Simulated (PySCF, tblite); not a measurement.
# C4H11BO2Si: geometry, infrared bands and NMR shifts

Wanted: the infrared bands and NMR shifts of C4H11BO2Si (`COBOC[C@@H]1C[SiH2]1`), by calculation.

Computed with tblite 0.8.0 and PySCF 2.14.0, with density-fitted response routines of our own, on a single molecule in the gas phase. Atoms are numbered from 0 throughout.

**1. The starting structure**

19 atoms, charge 0, multiplicity 1; geometry from: force field or distance geometry start.

Bonds of the start (Å): C0–O1 1.41, O1–B2 1.48, B2–O3 1.48, O3–C4 1.37, C4–C5 1.53, C5–C6 1.51, C6–Si7 1.87, Si7–C5 1.86, C0–H8 1.10, C0–H9 1.11, C0–H10 1.11, B2–H11 1.19, C4–H12 1.11, C4–H13 1.12, C5–H14 1.10, C6–H15 1.10, C6–H16 1.10, Si7–H17 1.48, Si7–H18 1.47.

**2. Geometry optimisation with GFN2-xTB**

What the job is given:

```
{"job": {"kind": "relax", "xc": "GFN2-xTB", "basis": "xTB"}, "charge": 0, "multiplicity": 1}
C      3.434000     0.544000    -0.546200
O      2.263400     0.391200     0.232400
B      1.863900    -1.035900     0.174600
O      0.400400    -1.249700     0.163700
C     -0.302100    -0.175700    -0.326000
C     -1.781300    -0.561400    -0.267000
C     -2.796700     0.445600    -0.760500
Si    -2.707300     0.281700     1.103200
H      3.661000     1.604600    -0.703400
H      3.310400     0.023700    -1.522700
H      4.261000     0.031000    -0.013700
H      2.542500    -1.746000    -0.493700
H     -0.212000     0.730500     0.311200
H     -0.056300     0.049600    -1.398000
H     -2.058100    -1.602600    -0.472100
H     -2.354900     1.381200    -1.139600
H     -3.705800     0.094400    -1.269600
H     -3.741900    -0.537900     1.781000
H     -2.030000     1.341000     1.862500
```

The run is started by

```bash
OMP_NUM_THREADS=1 python probes_run.py task.json out
```

The driver reads the jobs from task.json and runs them one after another.

What it wrote:

```text
step      E/eV     max force
  0    -686.62234    4.004
  1    -687.18304    1.970
  2    -687.39553    1.700
  3    -687.48829    0.971
  4    -687.60655    0.826
  5    -687.64531    0.663
  6    -687.72206    0.739
  7    -687.76317    0.778
  8    -687.85020    0.823
  9    -687.90827    0.654
 10    -687.97479    0.458
 11    -688.01688    0.318
 12    -688.04694    0.343
 13    -688.07011    0.347
 14    -688.09111    0.267
 15    -688.10775    0.295
 16    -688.11974    0.288
 17    -688.12953    0.246
 18    -688.13906    0.249
 19    -688.14833    0.218
 20    -688.15626    0.234
 21    -688.16233    0.216
 22    -688.16686    0.161
 23    -688.17213    0.158
 24    -688.17717    0.189
 25    -688.18234    0.236
 26    -688.18712    0.178
 27    -688.19178    0.140
 28    -688.19551    0.133
 29    -688.19802    0.119
 30    -688.19940    0.100
 31    -688.20037    0.069
 32    -688.20132    0.083
 33    -688.20245    0.122
 34    -688.20364    0.117
 35    -688.20497    0.094
 36    -688.20648    0.095
 37    -688.20830    0.108
 38    -688.21033    0.112
 39    -688.21215    0.097
 40    -688.21358    0.096
 41    -688.21492    0.104
 42    -688.21641    0.111
 43    -688.21824    0.125
 44    -688.22044    0.116
 45    -688.22284    0.115
 46    -688.22515    0.101
 47    -688.22741    0.128
 48    -688.22991    0.145
 49    -688.23291    0.121
 50    -688.23573    0.132
 51    -688.23818    0.112
 52    -688.23962    0.086
 53    -688.24081    0.073
 54    -688.24190    0.061
 55    -688.24287    0.082
 56    -688.24361    0.075
 57    -688.24417    0.051
 58    -688.24466    0.058
 59    -688.24522    0.064
 60    -688.24595    0.083
 61    -688.24684    0.073
 62    -688.24780    0.067
 63    -688.24865    0.063
 64    -688.24931    0.061
 65    -688.24977    0.061
 66    -688.25016    0.061
 67    -688.25058    0.060
 68    -688.25115    0.061
 69    -688.25189    0.067
 70    -688.25268    0.076
 71    -688.25331    0.059
 72    -688.25377    0.043
 73    -688.25413    0.040
 74    -688.25443    0.040
 75    -688.25468    0.038
 76    -688.25489    0.036
 77    -688.25510    0.036
 78    -688.25534    0.040
 79    -688.25558    0.042
 80    -688.25580    0.033
 81    -688.25598    0.031
 82    -688.25613    0.034
 83    -688.25626    0.034
 84    -688.25638    0.033
 85    -688.25655    0.030
 86    -688.25674    0.036
 87    -688.25701    0.042
 88    -688.25725    0.040
 89    -688.25740    0.025
 90    -688.25748    0.021
 91    -688.25754    0.022
 92    -688.25761    0.024
 93    -688.25773    0.032
 94    -688.25791    0.038
 95    -688.25813    0.035
 96    -688.25834    0.041
 97    -688.25853    0.037
 98    -688.25874    0.042
 99    -688.25896    0.039
100    -688.25915    0.025
101    -688.25927    0.027
102    -688.25937    0.022
103    -688.25947    0.022
104    -688.25957    0.018
105    -688.25963    0.014
106    -688.25966    0.014
107    -688.25969    0.014
108    -688.25974    0.015
109    -688.25980    0.020
110    -688.25985    0.022
111    -688.25989    0.019
112    -688.25993    0.011
113    -688.25996    0.012
114    -688.25999    0.011
115    -688.26002    0.012
116    -688.26003    0.010
117    -688.26005    0.010
```

Hardware: 1 thread of Arm Neoverse N1, shared host.

Along the way: (not every step is listed)

| step | energy from step 0 (eV) | largest force (eV/Å) |
| --- | --- | --- |
| 0 | 0.0000 | 4.0038 |
| 1 | -0.5607 | 1.9704 |
| 2 | -0.7732 | 1.7005 |
| 3 | -0.8659 | 0.9714 |
| 4 | -0.9842 | 0.8264 |
| 5 | -1.0230 | 0.6625 |
| 6 | -1.0997 | 0.7393 |
| 7 | -1.1408 | 0.7776 |
| 8 | -1.2279 | 0.8227 |
| 18 | -1.5167 | 0.2489 |
| 28 | -1.5732 | 0.1334 |
| 38 | -1.5880 | 0.1123 |
| 48 | -1.6076 | 0.1448 |
| 58 | -1.6223 | 0.0579 |
| 68 | -1.6288 | 0.0606 |
| 78 | -1.6330 | 0.0395 |
| 88 | -1.6349 | 0.0405 |
| 98 | -1.6364 | 0.0421 |
| 108 | -1.6374 | 0.0149 |
| 112 | -1.6376 | 0.0114 |
| 113 | -1.6376 | 0.0120 |
| 114 | -1.6377 | 0.0112 |
| 115 | -1.6377 | 0.0122 |
| 116 | -1.6377 | 0.0100 |
| 117 | -1.6377 | 0.0100 |

Distances of close pairs at the start and the end, largest changes first:

| bond | before (Å) | after (Å) | change (Å) |
| --- | --- | --- | --- |
| B2–O3 | 1.479 | 1.340 | -0.140 |
| O1–B2 | 1.483 | 1.354 | -0.129 |
| O3–C4 | 1.374 | 1.420 | +0.047 |
| Si7–H17 | 1.484 | 1.452 | -0.032 |
| C5–Si7 | 1.856 | 1.886 | +0.030 |
| C4–C5 | 1.530 | 1.506 | -0.024 |
| C4–H13 | 1.123 | 1.099 | -0.023 |
| C5–C6 | 1.513 | 1.535 | +0.022 |

The next job starts from the end point, and lists it.

**3. Vibrational analysis with GFN2-xTB**

What the job is given:

```
{"job": {"kind": "ir", "xc": "GFN2-xTB", "basis": "xTB"}, "charge": 0, "multiplicity": 1}
C      3.706971     0.411279    -0.706083
O      2.324532     0.191364    -0.620330
B      1.765199    -0.752736     0.173459
O      0.434978    -0.906561     0.208124
C     -0.439522    -0.105825    -0.573425
C     -1.865859    -0.513928    -0.313051
C     -2.954894     0.536766    -0.570077
Si    -2.761314     0.063531     1.243473
H      3.930790     1.416679    -0.339542
H      4.009504     0.340095    -1.753944
H      4.268630    -0.318119    -0.116224
H      2.396835    -1.474109     0.859050
H     -0.289918     0.949191    -0.314059
H     -0.179512    -0.225072    -1.634751
H     -2.080170    -1.503071    -0.701311
H     -2.597825     1.494655    -0.922827
H     -3.805922     0.199452    -1.145070
H     -3.772615    -0.803560     1.820264
H     -2.099690     1.009218     2.122356
```

What it wrote:

```text
mode    cm-1     km/mol
  1     -13.6      0.79
  2      43.3      1.03
  3      85.5      0.42
  4      88.4      0.50
  5     152.7      3.52
  6     176.6      3.07
  7     262.2      1.41
  8     313.7      3.39
  9     326.7      8.34
 10     392.1      3.28
 11     442.0      3.47
 12     477.7     56.15
 13     535.4    150.01
 14     597.4      2.30
 15     673.9     21.72
 16     726.4     61.28
 17     727.5     87.91
 18     752.5     78.02
 19     791.3    106.53
 20     889.2     12.66
 21     936.4      6.55
 22     953.7      4.21
 23     981.0     82.84
 24     997.4     41.67
 25    1049.6      3.77
 26    1091.5     33.65
 27    1119.2     14.16
 28    1137.6     11.98
 29    1139.2     14.06
 30    1158.8     11.37
 31    1209.6     46.52
 32    1214.2     48.91
 33    1287.2    730.15
 34    1300.6    151.57
 35    1348.1     16.95
 36    1413.7     12.81
 37    1441.4      0.58
 38    1475.1      2.76
 39    1479.1      5.68
 40    1480.4      0.67
 41    2360.5    191.45
 42    2370.8    396.89
 43    2552.0    186.54
 44    2862.4     60.56
 45    2904.8     40.88
 46    2946.7     41.03
 47    2950.0     36.25
 48    2964.5     42.05
 49    3027.5     30.15
 50    3058.2     21.45
 51    3069.4     46.23
```

Hardware: 1 thread of Arm Neoverse N1, shared host.

Which atoms move in the most intense modes:

| cm⁻¹ | km/mol | atoms |
| --- | --- | --- |
| 535 | 150.0 | H17 45 %, H18 42 %, Si7 10 % |
| 728 | 87.9 | H18 28 %, H16 24 %, H15 18 %, H17 14 % |
| 791 | 106.5 | H11 64 %, B2 32 % |
| 1287 | 730.1 | B2 42 %, O3 16 %, H13 12 % |
| 1301 | 151.6 | H13 27 %, C5 23 %, H14 22 %, B2 13 % |
| 2360 | 191.4 | H17 87 %, H18 10 % |
| 2371 | 396.9 | H18 87 % |
| 2552 | 186.5 | H11 93 % |

**4. Nuclear shieldings: PBE0/pcSseg-1**

Same as in step 3 but for these lines:

```diff
@@ -1,2 +1,2 @@
-{"job": {"kind": "ir", "xc": "GFN2-xTB", "basis": "xTB"}, "charge": 0, "multiplicity": 1}
+{"job": {"kind": "nmr", "xc": "PBE0", "basis": "pcSseg-1"}, "charge": 0, "multiplicity": 1}
 C      3.706971     0.411279    -0.706083
```

Method: GIAO PBE0/pcSseg-1 NMR shielding, non-relativistic, gas phase.

What it wrote:

```text
coarse grid: 16048 points
cycle   1  E = -623.1175201799  dE =  9.866e-01  |g| = 7.965e-01  |ddm| = 3.765e+00
cycle   2  E = -622.9791509795  dE =  1.384e-01  |g| = 1.162e+00  |ddm| = 1.554e+00
cycle   3  E = -623.2419785935  dE = -2.628e-01  |g| = 6.282e-02  |ddm| = 9.937e-01
cycle   4  E = -623.2426315513  dE = -6.530e-04  |g| = 2.780e-02  |ddm| = 6.104e-02
cycle   5  E = -623.2427869705  dE = -1.554e-04  |g| = 1.051e-02  |ddm| = 2.779e-02
cycle   6  E = -623.2428105372  dE = -2.357e-05  |g| = 3.052e-03  |ddm| = 1.021e-02
cycle   7  E = -623.2428121563  dE = -1.619e-06  |g| = 7.319e-04  |ddm| = 2.087e-03
final grid: 149480 points
cycle   8  E = -623.3098785770  dE = -3.902e-05  |g| = 1.267e-02  |ddm| = 2.847e-02
cycle   9  E = -623.3098449770  dE =  3.360e-05  |g| = 1.829e-02  |ddm| = 1.985e-02
cycle  10  E = -623.3099100361  dE = -6.506e-05  |g| = 1.194e-03  |ddm| = 1.279e-02
cycle  11  E = -623.3099103748  dE = -3.387e-07  |g| = 2.193e-04  |ddm| = 1.293e-03
cycle  12  E = -623.3099103833  dE = -8.481e-09  |g| = 1.001e-04  |ddm| = 1.991e-04
cycle  13  E = -623.3099103850  dE = -1.653e-09  |g| = 3.795e-05  |ddm| = 9.087e-05
cycle  14  E = -623.3099103852  dE = -2.713e-10  |g| = 7.700e-06  |ddm| = 3.110e-05
converged SCF energy = -623.3099103852

GIAO shielding tensors (ppm)
atom      isotropic    diamagn.    paramagn.     s11        s22        s33       span
  0 C      129.371     238.585    -109.214    101.662    102.500    183.951     82.289
  1 O      215.640     404.024    -188.384     36.491    268.923    341.505    305.014
  2 B       76.182     200.069    -123.887     62.330     81.313     84.904     22.573
  3 O      186.912     396.645    -209.734     60.448    235.152    265.135    204.686
  4 C      116.607     245.939    -129.332     83.624    109.900    156.296     72.673
  5 C      172.904     250.655     -77.752    139.433    168.884    210.394     70.961
  6 C      189.200     254.883     -65.683    162.504    192.099    212.996     50.492
  7 Si     498.805     881.048    -382.243    384.715    406.632    705.067    320.353
  8 H       27.707      27.410       0.297     23.463     25.712     33.945     10.483
  9 H       27.668      26.664       1.004     23.476     25.644     33.885     10.409
 10 H       27.638      26.709       0.929     24.492     25.832     32.589      8.097
 11 H       27.607      33.019      -5.413     24.706     27.743     30.371      5.665
 12 H       28.609      34.433      -5.824     23.125     30.057     32.644      9.519
 13 H       26.868      32.405      -5.537     21.072     29.010     30.521      9.450
 14 H       30.236      31.684      -1.447     24.333     28.266     38.110     13.776
 15 H       31.501      31.582      -0.081     25.733     28.645     40.125     14.392
 16 H       31.000      28.931       2.069     25.340     26.444     41.216     15.876
 17 H       29.082      29.622      -0.539     23.747     26.068     37.433     13.686
 18 H       29.321      30.546      -1.225     24.164     27.412     36.388     12.224
```

It took 61 s on 1 thread of Arm Neoverse N1, shared host; peak memory 0.91 GiB.

The references, computed at this level on geometries of the same kind, shield at (ppm): ¹H TMS 31.72, ¹³C TMS 186.9, ²⁹Si TMS 349.2, ¹⁷O H2O 336.1, ¹¹B BF3·OEt2 100.1. Their shielding less the atom's gives the shift. The references are single molecules in the gas phase, so shifts against H2O, NH3, PH3, H3PO4 or CFCl3 are not on the usual liquid scales and can be off by tens of ppm. Atoms listed in one row are averaged.

| atoms | environment | σ (ppm) | δ (ppm) | δ scaled to CDCl3 |
| --- | --- | --- | --- | --- |
| C4 | sp3 CH2 bonded to O | 116.6 | 70.3 | 66.7 |
| C0 | methyl carbon bonded to O | 129.4 | 57.6 | 54.3 |
| C5 | three-membered-ring carbon | 172.9 | 14.0 | 11.8 |
| C6 | three-membered-ring carbon | 189.2 | -2.3 | -4.1 |
| H13 | hydrogen on an sp3 CH2 bonded to O | 26.87 | 4.85 | 4.68 |
| H11 | hydrogen on a boron bonded to 2 O | 27.61 | 4.11 | – |
| H8, H9, H10 | hydrogen on a methyl carbon bonded to O | 27.67 | 4.05 | 3.92 |
| H12 | hydrogen on an sp3 CH2 bonded to O | 28.61 | 3.11 | 3.04 |
| H17 | hydrogen on a silicon bonded to 2 C, in a 3-membered ring | 29.08 | 2.63 | – |
| H18 | hydrogen on a silicon bonded to 2 C, in a 3-membered ring | 29.32 | 2.40 | – |
| H14 | hydrogen on a three-membered-ring carbon | 30.24 | 1.48 | 1.50 |
| H16 | hydrogen on a three-membered-ring carbon | 31.00 | 0.72 | 0.78 |
| H15 | hydrogen on a three-membered-ring carbon | 31.50 | 0.22 | 0.31 |
| O3 | oxygen bonded to C, B | 186.9 | 149.2 | – |
| O1 | oxygen bonded to C, B | 215.6 | 120.4 | – |
| B2 | boron bonded to 2 O, H | 76.2 | 23.9 | – |
| Si7 | silicon bonded to 2 C, 2 H, in a 3-membered ring | 498.8 | -149.6 | – |

The scaled column applies a straight-line fit of computed shieldings to shifts measured in CDCl3 (root-mean-square error 0.16 ppm for H, 1.9 ppm for C).

The run also stored atomic charges by several schemes (e):

| atoms | Mulliken | IAO | Hirshfeld | ESP fit |
| --- | --- | --- | --- | --- |
| C0 | -0.01 | -0.19 | -0.03 | -0.25 |
| O1 | -0.52 | -0.41 | -0.17 | -0.42 |
| B2 | 0.44 | 0.36 | 0.20 | 0.85 |
| O3 | -0.49 | -0.39 | -0.18 | -0.65 |
| C4 | 0.17 | -0.04 | 0.01 | 0.15 |
| C5 | -0.47 | -0.35 | -0.12 | -0.09 |
| C6 | -0.42 | -0.53 | -0.17 | -0.62 |
| Si7 | 0.52 | 0.62 | 0.30 | 0.20 |

Mayer bond orders: C0–O1 0.89, O1–B2 1.15, B2–O3 1.23, O3–C4 0.84, C4–C5 1.04, C5–C6 0.88, C6–Si7 0.96, Si7–C5 0.92.

Ring of atoms C5, C6, Si7: NICS(0) -27.5, NICS(1) -8.2, NICS(1)zz -16.9 ppm (means of both faces).

In rings of three or four atoms NICS is ruled by the nearby σ bonds, so it says little on aromaticity.

**5. Summary of results**

```
                                                              quantity                                                     value
                             strongest single infrared mode (GFN2-xTB)                                     1287 cm⁻¹, 730 km/mol
                                          zero-point energy (GFN2-xTB)                                             91.1 kcal/mol
                                ¹³C shifts against TMS (PBE0/pcSseg-1)                                70.3, 57.6, 14.0, -2.3 ppm
¹H shifts against TMS (PBE0/pcSseg-1, means over atoms taken as alike)  4.85, 4.11, 4.05, 3.11, 2.63, 2.40, 1.48, 0.72, 0.22 ppm
                                ¹⁷O shifts against H2O (PBE0/pcSseg-1)                                          149.2, 120.4 ppm
                           ¹¹B shifts against BF3·OEt2 (PBE0/pcSseg-1)                                                  23.9 ppm
                               ²⁹Si shifts against TMS (PBE0/pcSseg-1)                                                -149.6 ppm
```

What this shows: Over 117 steps the energy fell by 1.638 eV; of the close pairs, B2–O3 changed most, 1.479 to 1.340 Å. The lowest mode is slightly imaginary (14i cm⁻¹), a soft motion within the noise of the Hessian, so the minimum is not strictly shown. The strongest single mode, at 1287 cm⁻¹, is spread over several atoms, B2, O3, H13 among them. Unscaled tight-binding wavenumbers are off by several per cent, some by more. Its intensities can rank the bands wrongly. The most deshielded carbon is C4 (sp3 CH2 bonded to O), at 70.3 ppm: deshielded by the electronegative neighbour.
